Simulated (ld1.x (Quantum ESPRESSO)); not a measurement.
**An ultrasoft potential for Br, from input to tests**

Task: generate the file, and judge it by its errors in other configurations, its logarithmic derivatives, its ghosts and its cutoff.

The numbers are computed with ld1.x (Quantum ESPRESSO) 7.5 (PBE, scalar-relativistic, spin-unpolarised reference atom).

## Step 1: Starting point

The settings as typed:

```json
{
 "element": "bromine (Br, Z = 35)",
 "type": "ultrasoft",
 "frozen core": "[Ne]",
 "valence charge": "25",
 "reference configuration": "3s2 3p6 3d10 4s2 4p5",
 "partial waves": "3s (bound): rcut 0.75, rcutus 1.00 bohr; 4s (bound): rcut 0.75, rcutus 1.00 bohr; 3p (bound): rcut 0.75, rcutus 0.85 bohr; 4p (bound): rcut 0.75, rcutus 0.85 bohr; 3d (bound): rcut 1.05, rcutus 1.15 bohr; 3d channel at -0.2 Ry: rcut 1.05, rcutus 1.15 bohr",
 "local potential": "all-electron potential smoothed inside 0.65 bohr (lloc = -1)",
 "core correction": "Bessel-smoothed model core inside 0.60 bohr",
 "augmentation charge": "PSQ, radius 0.60 bohr"
}
```

An earlier all-electron run gives the scale for the radii.

All-electron outer shells of the reference configuration (PBE, scalar-relativistic, ld1.x):

```tsv
shell	level (eV)	outermost node (bohr)	outermost maximum (bohr)
2s	-1733.10	0.06	0.16
2p	-1528.56	–	0.13
3s	-238.08	0.23	0.48
3p	-173.49	0.21	0.48
3d	-66.72	–	0.43
4s	-20.13	0.67	1.41
4p	-7.86	0.70	1.66
```

## Step 2: Generation

Br.in

```
 &input
   title='Br', zed=35., rel=1, dft='PBE', iswitch=3,
   config='[Ar] 3d10 4s2 4p5',
   nld=3, rlderiv=1.25, eminld=-19.0, emaxld=5.0, deld=0.04
 /
 &inputp
   pseudotype=3, tm=.true., lloc=-1, rcloc=0.65,
   nlcc=.true., new_core_ps=.true., rcore=0.60,
   which_augfun='PSQ', rmatch_augfun=0.60,
   file_pseudopw='Br.UPF', file_wfcaegen='ae.wfc', file_wfcncgen='nc.wfc', file_beta='beta', file_chi='chi', file_wfcusgen='us.wfc'
 /
6
3S  1  0   2.00   0.00  0.75  1.00  0.0
4S  2  0   2.00   0.00  0.75  1.00  0.0
3P  2  1   6.00   0.00  0.75  0.85  0.0
4P  3  1   5.00   0.00  0.75  0.85  0.0
3D  3  2  10.00   0.00  1.05  1.15  0.0
3D  3  2   0.00  -0.20  1.05  1.15  0.0
 &test
   configts(1)='3s2 3p6 3d10 4s2 4p5'
 /
```

Run with:

```
ld1.x < Br.in > Br.out
```

The output, Br.out (without the banner and most projector matrices):

```text
     Program LD1 v.7.5
     --------------------------- All-electron run ----------------------------

     Br
     scalar relativistic calculation

     atomic number is 35.00
     dft =PBE   lsd =0 sic =0 latt =0  beta=0.20 tr2=1.0E-14
     Exchange-correlation= PBE
                           (   1   4   3   4   0   0   0)
     mesh =1213 r(mesh) =  98.95369 a.u. xmin = -7.00 dx = 0.01250
     1 Ry =  13.60569312 eV, c = 137.03599908

     n l     nl                  e(Ry)          e(Ha)          e(eV)
     1 0     1S 1( 2.00)      -978.8645      -489.4322    -13318.1300
     2 0     2S 1( 2.00)      -127.3806       -63.6903     -1733.1013
     2 1     2P 1( 6.00)      -112.3470       -56.1735     -1528.5587
     3 0     3S 1( 2.00)       -17.4982        -8.7491      -238.0753
     3 1     3P 1( 6.00)       -12.7514        -6.3757      -173.4923
     3 2     3D 1(10.00)        -4.9037        -2.4519       -66.7184
     4 0     4S 1( 2.00)        -1.4798        -0.7399       -20.1342
     4 1     4P 1( 5.00)        -0.5777        -0.2888        -7.8596

     final scf error:  9.2E-15 reached in  38 iterations

     Etot =   -5212.829535 Ry,   -2606.414768 Ha,  -70924.158959 eV

     Ekin =    5325.613312 Ry,    2662.806656 Ha,   72458.660419 eV
     Encl =  -12569.667307 Ry,   -6284.833654 Ha, -171019.036043 eV
     Eh   =    2215.406330 Ry,    1107.703165 Ha,   30142.138670 eV
     Exc  =    -184.181870 Ry,     -92.090935 Ha,   -2505.922004 eV

     normalization and overlap integrals

     s(1S/1S) =  1.000000  <r> =   0.0427  <r2> =    0.0025  r(max) =   0.0279
     s(2S/2S) =  1.000000  <r> =   0.1895  <r2> =    0.0424  r(max) =   0.1584
     s(2P/2P) =  1.000000  <r> =   0.1654  <r2> =    0.0335  r(max) =   0.1280
     s(3S/3S) =  1.000000  <r> =   0.5514  <r2> =    0.3498  r(max) =   0.4817
     s(3P/3P) =  1.000000  <r> =   0.5641  <r2> =    0.3728  r(max) =   0.4817
     s(3D/3D) =  1.000000  <r> =   0.5904  <r2> =    0.4326  r(max) =   0.4305
     s(4S/4S) =  1.000000  <r> =   1.6749  <r2> =    3.2214  r(max) =   1.4115
     s(4P/4P) =  1.000000  <r> =   2.1055  <r2> =    5.2358  r(max) =   1.6606

     ------------------------ End of All-electron run ------------------------

     --------------------- Generating US pseudopotential ---------------------

      Generating local potential from pseudized AE potential:
      Matching radius rcloc =   0.6500

      Local pseudo, rcloc= 0.650 Estimated cut-off energy=    57.60 Ry

      Computing core charge for nlcc:

       r > 0.60 : true rho core
      Core charge pseudized with two Bessel functions
      Integrated core pseudo-charge :   0.25
      Wfc-us  3S rcutus= 0.995  Estimated cut-off energy=    56.26 Ry
      Wfc-us  4S rcutus= 0.995  Estimated cut-off energy=   116.36 Ry
      Wfc-us  3P rcutus= 0.856  Estimated cut-off energy=   114.01 Ry
      Wfc-us  4P rcutus= 0.856  Estimated cut-off energy=   209.86 Ry
      Wfc-us  3D rcutus= 1.156  Estimated cut-off energy=    90.37 Ry
      Wfc-us  3D rcutus= 1.156  Estimated cut-off energy=   161.49 Ry

     Q pseudized with Bessel functions
     Expected ecutrho=    1033.1473 due to l1=  2   l2=  2

     ------------------- End of pseudopotential generation -------------------

     [... the all-electron block is printed once more ...]


     Computing logarithmic derivative in   1.25348
     Computing logarithmic derivative in   1.25348
     Computing the partial wave expansion
     R is outside the sphere for l=    0 j= 0.00
     R is outside the sphere for l=    0 j= 0.00
     R is outside the sphere for l=    1 j= 0.00
     R is outside the sphere for l=    1 j= 0.00
     R is outside the sphere for l=    2 j= 0.00
     R is outside the sphere for l=    2 j= 0.00

     ---------------------- Testing the pseudopotential ----------------------

     Br
     scalar relativistic calculation

     atomic number is 35.00   valence charge is 25.00
     dft =PBE   lsd =0 sic =0 latt =0  beta=0.20 tr2=1.0E-14
     mesh =1213 r(mesh) =  98.95369 xmin = -7.00 dx = 0.01250

     n l     nl             e AE (Ry)        e PS (Ry)    De AE-PS (Ry)
     1 0     3S   1( 2.00)      -17.49821      -17.49694       -0.00127
     2 1     3P   1( 6.00)      -12.75145      -12.75021       -0.00124
     3 2     3D   1(10.00)       -4.90371       -4.90242       -0.00129
     2 0     4S   1( 2.00)       -1.47984       -1.47972       -0.00012
     3 1     4P   1( 5.00)       -0.57767       -0.57755       -0.00012

     eps = 1.2E-15  iter = 14

     Etot =   -5212.829535 Ry,   -2606.414768 Ha,  -70924.158959 eV
     Etotps =  -830.898550 Ry,    -415.449275 Ha,  -11304.950694 eV

     Ekin =     205.831580 Ry,     102.915790 Ha,    2800.481315 eV
     Encl =   -1930.159572 Ry,    -965.079786 Ha,  -26261.158818 eV
     Ehrt =     682.524659 Ry,     341.262330 Ha,    9286.221060 eV
     Ecxc =     -62.887630 Ry,     -31.443815 Ha,    -855.629798 eV
     (Ecc =      -0.409609 Ry,      -0.204804 Ha,      -5.573014 eV)
     Epseu=     273.792413 Ry,     136.896206 Ha,    3725.135547 eV

     ---------------------- End of pseudopotential test ----------------------
```

Wall time 2.8 s (1 thread of Neoverse-V1, shared host). (Generation and the later configuration tests together.)

Partial waves on a coarse radial grid (AE all-electron, PS pseudo):

```
r (bohr)   3d AE   3d PS
   0.057  0.0700  0.0014
   0.115  0.3193  0.0110
   0.172  0.6289  0.0354
   0.230  0.9097  0.0799
   0.288  1.1143  0.1458
   0.345  1.2363  0.2294
   0.402  1.2902  0.3267
   0.460  1.2909  0.4322
   0.518  1.2533  0.5352
   0.575  1.1921  0.6252
   0.632  1.1166  0.6965
   0.690  1.0324  0.7443
   0.747  0.9472  0.7644
   0.805  0.8615  0.7581
   0.862  0.7805  0.7291
   0.920  0.7026  0.6821
   0.977  0.6314  0.6254
   1.035  0.5646  0.5638
   1.092  0.5046  0.5047
   1.150  0.4493  0.4493
   1.208  0.3993  0.3993
   1.265  0.3552  0.3552
   1.322  0.3156  0.3156
   1.380  0.2795  0.2795
   1.438  0.2473  0.2473
   1.495  0.2191  0.2191
```

## Step 3: Testing the new file in other configurations

Br.test.in

```
 &input
   title='Br', zed=35., rel=1, dft='PBE', iswitch=2,
   config='[Ar] 3d10 4s2 4p5'
 /
 &test
   file_pseudo='Br.UPF', nconf=8,
   configts(1)='3s2 3p6 3d10 4s2 4p5',
   configts(2)='3s2 3p6 3d10 4s2 4p4',
   configts(3)='3s2 3p6 3d10 4s2 4p3',
   configts(4)='3s2 3p6 3d10 4s2 4p2',
   configts(5)='3s2 3p6 3d10 4s1 4p5',
   configts(6)='3s2 3p6 3d9 4s2 4p6',
   configts(7)='3s2 3p6 3d10 4s1 4p6',
   configts(8)='3s2 3p5 3d10 4s2 4p5'
 /
```

Run with:

```
ld1.x < Br.test.in > Br.test.out
```

Br.test.out, the pseudopotential blocks:

```text
     ---------------------- Testing the pseudopotential ----------------------

     Br
     scalar relativistic calculation

     atomic number is 35.00   valence charge is 25.00
     dft =PBE   lsd =0 sic =0 latt =0  beta=0.20 tr2=1.0E-14
     mesh =1213 r(mesh) =  98.95369 xmin = -7.00 dx = 0.01250

     n l     nl             e AE (Ry)        e PS (Ry)    De AE-PS (Ry)
     1 0     3S   1( 2.00)      -17.49821      -17.49694       -0.00127
     2 1     3P   1( 6.00)      -12.75145      -12.75021       -0.00124
     3 2     3D   1(10.00)       -4.90371       -4.90242       -0.00129
     2 0     4S   1( 2.00)       -1.47984       -1.47972       -0.00012
     3 1     4P   1( 5.00)       -0.57767       -0.57755       -0.00012

     eps = 1.2E-15  iter = 14

     Etot =   -5212.829535 Ry,   -2606.414768 Ha,  -70924.158959 eV
     Etotps =  -830.898550 Ry,    -415.449275 Ha,  -11304.950694 eV

     Ekin =     205.831580 Ry,     102.915790 Ha,    2800.481315 eV
     Encl =   -1930.159572 Ry,    -965.079786 Ha,  -26261.158818 eV
     Ehrt =     682.524659 Ry,     341.262330 Ha,    9286.221060 eV
     Ecxc =     -62.887630 Ry,     -31.443815 Ha,    -855.629798 eV
     (Ecc =      -0.409609 Ry,      -0.204804 Ha,      -5.573014 eV)
     Epseu=     273.792413 Ry,     136.896206 Ha,    3725.135547 eV

     ---------------------- End of pseudopotential test ----------------------

     ---------------------- Testing the pseudopotential ----------------------

     Br
     [...]
     n l     nl             e AE (Ry)        e PS (Ry)    De AE-PS (Ry)
     1 0     3S   1( 2.00)      -18.32257      -18.28789       -0.03468  !
     2 1     3P   1( 6.00)      -13.57565      -13.53998       -0.03567  !
     3 2     3D   1(10.00)       -5.72681       -5.68451       -0.04230  !
     2 0     4S   1( 2.00)       -2.23398       -2.23232       -0.00166
     3 1     4P   1( 4.00)       -1.28406       -1.28288       -0.00118

     eps = 5.4E-15  iter = 38

     Etot =   -5211.906836 Ry,   -2605.953418 Ha,  -70911.604995 eV
     Etotps =  -829.977546 Ry,    -414.988773 Ha,  -11292.419794 eV
     dEtot_ae =       0.922699 Ry
     dEtot_ps =       0.921004 Ry,   Delta E=       0.001695 Ry

     [...]
     ---------------------- End of pseudopotential test ----------------------

     ---------------------- Testing the pseudopotential ----------------------

     Br
     [...]
     n l     nl             e AE (Ry)        e PS (Ry)    De AE-PS (Ry)
     1 0     3S   1( 2.00)      -19.27105      -19.23500       -0.03605  !
     2 1     3P   1( 6.00)      -14.52376      -14.48635       -0.03741  !
     3 2     3D   1(10.00)       -6.67274       -6.62782       -0.04493  !
     2 0     4S   1( 2.00)       -3.07502       -3.07246       -0.00256
     3 1     4P   1( 3.00)       -2.07453       -2.07244       -0.00209

     eps = 8.8E-15  iter = 17

     Etot =   -5210.233974 Ry,   -2605.116987 Ha,  -70888.844544 eV
     Etotps =  -828.306023 Ry,    -414.153011 Ha,  -11269.677555 eV
     dEtot_ae =       2.595562 Ry
     dEtot_ps =       2.592528 Ry,   Delta E=       0.003034 Ry

     [...]
     ---------------------- End of pseudopotential test ----------------------

     ---------------------- Testing the pseudopotential ----------------------

     Br
     [...]
     n l     nl             e AE (Ry)        e PS (Ry)    De AE-PS (Ry)
     1 0     3S   1( 2.00)      -20.32406      -20.28776       -0.03631  !
     2 1     3P   1( 6.00)      -15.57613      -15.53792       -0.03820  !
     3 2     3D   1(10.00)       -7.72172       -7.67487       -0.04685  !
     2 0     4S   1( 2.00)       -3.98388       -3.98028       -0.00360
     3 1     4P   1( 2.00)       -2.93163       -2.92847       -0.00316

     eps = 4.9E-16  iter = 19

     Etot =   -5207.736308 Ry,   -2603.868154 Ha,  -70854.862071 eV
     Etotps =  -825.810550 Ry,    -412.905275 Ha,  -11235.724915 eV
     dEtot_ae =       5.093227 Ry
     dEtot_ps =       5.088001 Ry,   Delta E=       0.005226 Ry

     [...]
     ---------------------- End of pseudopotential test ----------------------

     ---------------------- Testing the pseudopotential ----------------------

     Br
     [...]
     n l     nl             e AE (Ry)        e PS (Ry)    De AE-PS (Ry)
     1 0     3S   1( 2.00)      -18.44035      -18.40577       -0.03458  !
     2 1     3P   1( 6.00)      -13.69278      -13.65712       -0.03566  !
     3 2     3D   1(10.00)       -5.84170       -5.79886       -0.04283  !
     2 0     4S   1( 1.00)       -2.29409       -2.29242       -0.00167
     3 1     4P   1( 5.00)       -1.33246       -1.33127       -0.00119

     eps = 5.3E-15  iter = 23

     Etot =   -5210.951055 Ry,   -2605.475528 Ha,  -70898.600937 eV
     Etotps =  -829.022192 Ry,    -414.511096 Ha,  -11279.421542 eV
     dEtot_ae =       1.878480 Ry
     dEtot_ps =       1.876358 Ry,   Delta E=       0.002122 Ry

     [...]
     ---------------------- End of pseudopotential test ----------------------
```

3 tests gave no usable energy difference (3s2 3p6 3d9 4s2 4p6; 3s2 3p6 3d10 4s1 4p6; 3s2 3p5 3d10 4s2 4p5); the test run stopped with "negative rho".

The tests as a table, with energies relative to 3s2 3p6 3d10 4s2 4p5.

| valence configuration | charge | ΔE all-electron (eV) | error AE − PS (meV) |
| --- | --- | --- | --- |
| 3s2 3p6 3d10 4s2 4p4 | +1 | 12.554 | +23 |
| 3s2 3p6 3d10 4s2 4p3 | +2 | 35.314 | +41 |
| 3s2 3p6 3d10 4s2 4p2 | +3 | 69.297 | +71 |
| 3s2 3p6 3d10 4s1 4p5 | +1 | 25.558 | +29 |

## Step 4: Scattering by logarithmic derivatives

Taken from the files of the generation run. The phase is arctan(r·u′/u) with u = r·R, unwrapped, with energies in Ry. A pole is an energy at which the radial function vanishes at the test radius. The pseudo phase is shifted by a multiple of π to meet the all-electron one at the reference energy. Levels narrower than the energy grid can be missing from the poles. Left out: p, d, where the overlap operator is not positive , so their phases aren't trusted. The last column is the largest difference on the grid between −1 and +1 Ry.

```tsv
channel	radius (bohr)	reference (Ry)	poles AE	poles PS	window around the reference with phases within 0.05 rad (Ry)	largest difference near zero (rad)
s	1.25	-1.48	-17.23	-17.23	the whole range	0.000
```

Phases (rad) along the scan:

```
E (Ry)    s AE    s PS
-19.00   1.281   1.281
-18.04   1.001   1.002
-17.08  -1.619  -1.618
-16.12  -1.724  -1.724
-15.16  -1.758  -1.758
-14.20  -1.780  -1.780
-13.24  -1.798  -1.798
-12.28  -1.815  -1.815
-11.32  -1.832  -1.832
-10.36  -1.851  -1.851
 -9.40  -1.873  -1.873
 -8.44  -1.898  -1.898
 -7.48  -1.929  -1.929
 -6.52  -1.966  -1.966
 -5.56  -2.015  -2.015
 -4.60  -2.080  -2.080
 -3.64  -2.171  -2.171
 -2.68  -2.305  -2.305
 -1.72  -2.516  -2.516
 -0.76  -2.849  -2.849
  0.20  -3.306  -3.306
  1.16  -3.746  -3.745
  2.12  -4.052  -4.052
  3.08  -4.245  -4.245
  4.04  -4.370  -4.370
  5.00  -4.455  -4.455
```

## Step 5: Cutoff and ghost test in a Bessel basis

This step uses the generator's waves and projectors in a separate script. Basis: spherical Bessel functions vanishing at 20 bohr, q² up to the cutoff; potential fixed at the reference.

No cutoffs are read. The overlap operator is not positive in p, d (lowest eigenvalue -0.558), so the test is not defined there. The ghost test is not conclusive.

## Step 6: Summary of results

```
                                                quantity                                                 value
                                                 cutoffs                                        not determined
                                            bound ghosts                                        not determined
                       largest miss of a reference level                                           18 meV (3d)
                            largest test error (AE − PS)  +71 meV, for 3s2 3p6 3d10 4s2 4p2 (3 tests unsolved)
largest phase difference near zero energy, channels read                                             0.000 rad
         lowest eigenvalue of the overlap (Bessel basis)                                            -0.558 (d)
               density cutoff estimated by the generator                                               1033 Ry
```

In words: The overlap operator is not positive definite in p, d, so a plane-wave run would break down once the basis is large enough. By total energies transferability is fair where solved: the largest error is 71 meV on 69.3 eV, for 3s2 3p6 3d10 4s2 4p2. That test lies far up in energy; among those under 40 eV, nearer to bonding, the largest error is 41 meV. The test run broke off, so later configurations gave nothing; the verdict rests on few tests. No cutoffs are read. Ghosts could not be judged. Near zero energy the phases of the channels with partial waves that could be evaluated agree within 0.001 rad. These are tests on the free atom; a crystal test is still owed.
